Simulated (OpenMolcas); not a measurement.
# C8H10O (3,5-Dimethylphenol): a chain of runs

Aim: the energy (HF/ANO-RCC-MB), then the energy (CASSCF(8,8)/ANO-RCC-VDZ), then a single-point energy (CASPT2(8,8)/ANO-RCC-VDZ) of C8H10O (3,5-Dimethylphenol). 

The results are computed with OpenMolcas 26.06.

## Step 1: The structure to begin with

C8H10O has 19 atoms, charge 0, and is taken as a singlet. SMILES: `Cc1cc(C)cc(O)c1`. Geometry: relaxed at GFN2-xTB. This is one conformer, not always the lowest.

Some bond lengths: C1–C2 1.499 Å, C2–C3 1.387 Å, C3–C4 1.389 Å, C4–C5 1.499 Å, C4–C6 1.385 Å, C6–C7 1.389 Å, C7–O8 1.364 Å, C2–C9 1.388 Å, C7–C9 1.388 Å, C1–H10 1.088 Å, C1–H11 1.091 Å, C1–H12 1.087 Å, C3–H13 1.081 Å, C5–H14 1.087 Å, C5–H15 1.091 Å, C5–H16 1.087 Å. Some angles: C1–C2–C3 120.7°, C1–C2–C9 120.3°, C3–C2–C9 119.0°, C2–C3–C4 121.2°, C3–C4–C5 120.5°, C3–C4–C6 119.2°, C5–C4–C6 120.3°, C4–C6–C7 120.3°, C6–C7–O8 118.2°, C6–C7–C9 120.0°.

## Step 2: The energy at HF/ANO-RCC-MB (DKH2) (run 1)

input.xyz reads:

```xyz
19

C      2.240930    -1.296400    -0.742240
C      0.977050    -0.687500    -0.213240
C      0.406790     0.412000    -0.837210
C     -0.750640     1.000440    -0.343110
C     -1.367160     2.173080    -1.044220
C     -1.342980     0.475090     0.793440
C     -0.783000    -0.626080     1.429370
O     -1.401050    -1.107890     2.545390
C      0.374100    -1.203190     0.925610
H      2.293790    -2.355890    -0.502200
H      3.105740    -0.805360    -0.294760
H      2.306930    -1.175140    -1.820810
H      0.872000     0.818330    -1.723900
H     -0.608200     2.767230    -1.547780
H     -2.076150     1.824700    -1.795990
H     -1.904870     2.805400    -0.342180
H     -2.242270     0.906440     1.203510
H     -0.909250    -1.864750     2.885240
H      0.808230    -2.060510     1.425080
```

step1.inp reads:

```
&GATEWAY
  Coord = input.xyz
  Basis = ANO-RCC-MB
  Group = NoSym

&SEWARD

&SCF
  PrOrbitals = 1 1
```

Run with:

```sh
$ export MOLCAS_MEM=1860
$ pymolcas step1.inp > step1.log
```

Standard output, cut to the lines that bear on the results:

```text
--- Start Module: gateway ---
[...]
--- Stop Module: gateway /rc=_RC_ALL_IS_WELL_ ---
--- Start Module: seward ---
[...]
      Basis functions           55
--- Stop Module: seward /rc=_RC_ALL_IS_WELL_ ---
[...]
--- Start Module: scf ---
[...]
       Convergence after  11 Iterations
[...]
::    Total SCF energy                               -383.3763421752
[...]
      Total spin, S                                     0.0000000000
[...]
      Total electronic charge=   66.000000
      Total            charge=   -0.000000
[...]
      Dipole Moment (debye):
      Origin of the operator (angstrom)=   -0.1941   -0.1137    0.3097
                   X=  1.5107E+00               Y= -6.7017E-01               Z= -7.3429E-01           Total=  1.8085E+00
      Quadrupole Moment (debye*angstrom):
[...]
--- Stop Module: scf /rc=_RC_ALL_IS_WELL_ ---
[...]
```

Run time: 13 s. Hardware: 1 thread of Arm Neoverse V2, shared host; peak memory 0.41 GiB.

## Step 3: A single-point energy at CASSCF(8,8)/ANO-RCC-VDZ (DKH2, RICD fitting) (run 2)

input.xyz is that of step 2.

step2.inp reads:

```
>>> EXPORT MOLCAS_PRINT=2

&gateway
  coord=input.xyz
  basis=ANO-RCC-MB
  group=NoSym

&seward

&rasscf
  fileorb=$CurrDir/step1.ScfOrb
  spin=1
  nactel=8 0 0
  inactive=29
  ras2=8
  orblisting=Nothing
>>> COPY $Project.RunFile RUNFIL1
>>> COPY $Project.RasOrb INPORB

&gateway
  coord=input.xyz
  basis=ANO-RCC-VDZ
  group=NoSym
  ricd

&seward
>>> COPY $Project.RunFile RUNFIL2

&expbas

&rasscf
  fileorb=$Project.ExpOrb
  spin=1
  nactel=8 0 0
  inactive=29
  ras2=8
  orblisting=Nothing
  orbappear=Compact
```

Run with:

```sh
$ export MOLCAS_MEM=1860
$ pymolcas step2.inp > step2.log
```

Standard output, cut to the lines that bear on the results:

```text
--- Start Module: gateway ---
[...]
--- Stop Module: gateway /rc=_RC_ALL_IS_WELL_ ---
[...]
      Basis functions           55
[...]
      Number of active orbitals                  8
[...]
      Spin quantum number                      0.0
[...]
      Active orbitals                            8
[...]
      Number of CSFs                          1764
[...]
      Number of root(s) required                 1
[...]
      Convergence after 17 iterations
[...]
      printout of CI-coefficients larger than  0.05 for root  1
      energy=    -383.479070
      conf/sym  11111111     Coeff  Weight
             1  22220000  -0.92689 0.85913
            18  22202000   0.13530 0.01831
            19  2220ud00  -0.07169 0.00514
            20  22200200   0.05462 0.00298
            28  22ud2000   0.07263 0.00527
            29  22udud00   0.07855 0.00617
[...]
      Natural orbitals and occupation numbers for root  1
      sym 1:   1.981391   1.954821   1.885798   1.883483   0.116600   0.114794   0.044467   0.018645
      ************************************************************************************************************************
      *                                                    Final results                                                     *
[...]
::    RASSCF root number  1 Total energy:   -383.47907030
[...]
      Basis functions          101
[...]
--- Start Module: expbas ---
[...]
--- Stop Module: expbas /rc=_RC_ALL_IS_WELL_ ---
--- Start Module: rasscf ---
[...]
      Convergence after 13 iterations
[...]
      Natural orbitals and occupation numbers for root  1
      sym 1:   1.979390   1.959745   1.902370   1.899410   0.101161   0.099012   0.038300   0.020612
      ************************************************************************************************************************
      *                                                    Final results                                                     *
[...]
::    RASSCF root number  1 Total energy:   -383.83105774
[...]
      Total electronic charge=   66.000000
      Total            charge=   -0.000000
[...]
      Dipole Moment (debye):
      Origin of the operator (angstrom)=   -0.1941   -0.1137    0.3097
                   X=  1.7746E+00               Y= -6.8314E-01               Z= -9.7439E-01           Total=  2.1367E+00
      Quadrupole Moment (debye*angstrom):
[...]
--- Stop Module: rasscf /rc=_RC_ALL_IS_WELL_ ---
[...]
```

It took 20 s on 1 thread of Arm Neoverse V2, shared host; peak memory 0.41 GiB.

## Step 4: A single-point energy at CASPT2(8,8)/ANO-RCC-VDZ (DKH2, RICD fitting, ipea shift 0.25 Eh, pt2 variant SS) (run 3)

input.xyz is that of step 3.

step3.input reads:

```
&GATEWAY
  Coord
  input.xyz
  Basis
  ANO-RCC-VDZ
  Group
  NoSym
  RICD

&SEWARD

&RASSCF
  FileOrb
  $CurrDir/step2.RasOrb
  Spin
  1
  Nactel
  8 0 0
  Inactive
  29
  Ras2
  8
  OrbListing
  Nothing
  OrbAppear
  Compact

&CASPT2
  Imaginary
  0.2
```

Run with:

```sh
$ export MOLCAS_MEM=1860
$ pymolcas step3.input > step3.log
```

Standard output, cut to the lines that bear on the results:

```text
--- Start Module: gateway ---
[...]
--- Stop Module: gateway /rc=_RC_ALL_IS_WELL_ ---
[...]
      Basis functions          101
[...]
--- Start Module: rasscf ---
[...]
      Number of active orbitals                  8
[...]
      Spin quantum number                      0.0
[...]
      Active orbitals                            8
[...]
      Number of CSFs                          1764
[...]
      Number of root(s) required                 1
[...]
      Convergence after  8 iterations
[...]
      printout of CI-coefficients larger than  0.05 for root  1
      energy=    -383.831058
      conf/sym  11111111     Coeff  Weight
             1  22220000  -0.93576 0.87566
            18  22202000   0.13280 0.01764
            19  2220ud00  -0.05404 0.00292
            28  22ud2000   0.05571 0.00310
            29  22udud00   0.08459 0.00716
            30  22ud0200  -0.05699 0.00325
[...]
      Natural orbitals and occupation numbers for root  1
      sym 1:   1.979390   1.959742   1.902361   1.899402   0.101169   0.099021   0.038303   0.020612
      ************************************************************************************************************************
      *                                                    Final results                                                     *
[...]
::    RASSCF root number  1 Total energy:   -383.83105774
[...]
      Total electronic charge=   66.000000
      Total            charge=   -0.000000
[...]
      Dipole Moment (debye):
      Origin of the operator (angstrom)=   -0.1941   -0.1137    0.3097
                   X=  1.7747E+00               Y= -6.8313E-01               Z= -9.7441E-01           Total=  2.1367E+00
      Quadrupole Moment (debye*angstrom):
[...]
--- Stop Module: rasscf /rc=_RC_ALL_IS_WELL_ ---
[...]
--- Start Module: caspt2 ---
[...]
      E2 (Variational):          -0.7265564869
      Total energy:            -384.5576142261
[...]
      Reference weight:           0.78811
[...]
::    CASPT2 Root  1     Total energy:   -384.55761423
[...]
--- Stop Module: caspt2 /rc=_RC_ALL_IS_WELL_ ---
[...]
```

It took 11 s on 1 thread of Arm Neoverse V2, shared host; peak memory 0.084 GiB.

## Step 5: What came out

```
                                                      quantity          value
                            run 1, HF/ANO-RCC-MB: total energy  -383.37634 Eh
                           run 1, HF/ANO-RCC-MB: dipole moment         1.81 D
                             run 1, HF/ANO-RCC-MB: HOMO energy       -9.92 eV
                             run 1, HF/ANO-RCC-MB: LUMO energy        3.66 eV
                           run 1, HF/ANO-RCC-MB: HOMO–LUMO gap       13.59 eV
                  run 2, CASSCF(8,8)/ANO-RCC-VDZ: total energy  -383.83106 Eh
run 2, CASSCF(8,8)/ANO-RCC-VDZ: dipole moment (CASSCF density)         2.14 D
                  run 3, CASPT2(8,8)/ANO-RCC-VDZ: total energy  -384.55761 Eh
run 3, CASPT2(8,8)/ANO-RCC-VDZ: dipole moment (CASSCF density)         2.14 D
```

What this shows: Mulliken charges (run 1, HF/ANO-RCC-MB) run from -0.56 on O8 to +0.39 on H18. Mulliken charges (run 2, CASSCF(8,8)/ANO-RCC-VDZ) run from -0.54 on O8 to +0.31 on H18; they depend strongly on the basis. Mulliken charges (run 3, CASPT2(8,8)/ANO-RCC-VDZ) of the CASSCF density run from -0.54 on O8 to +0.31 on H18.
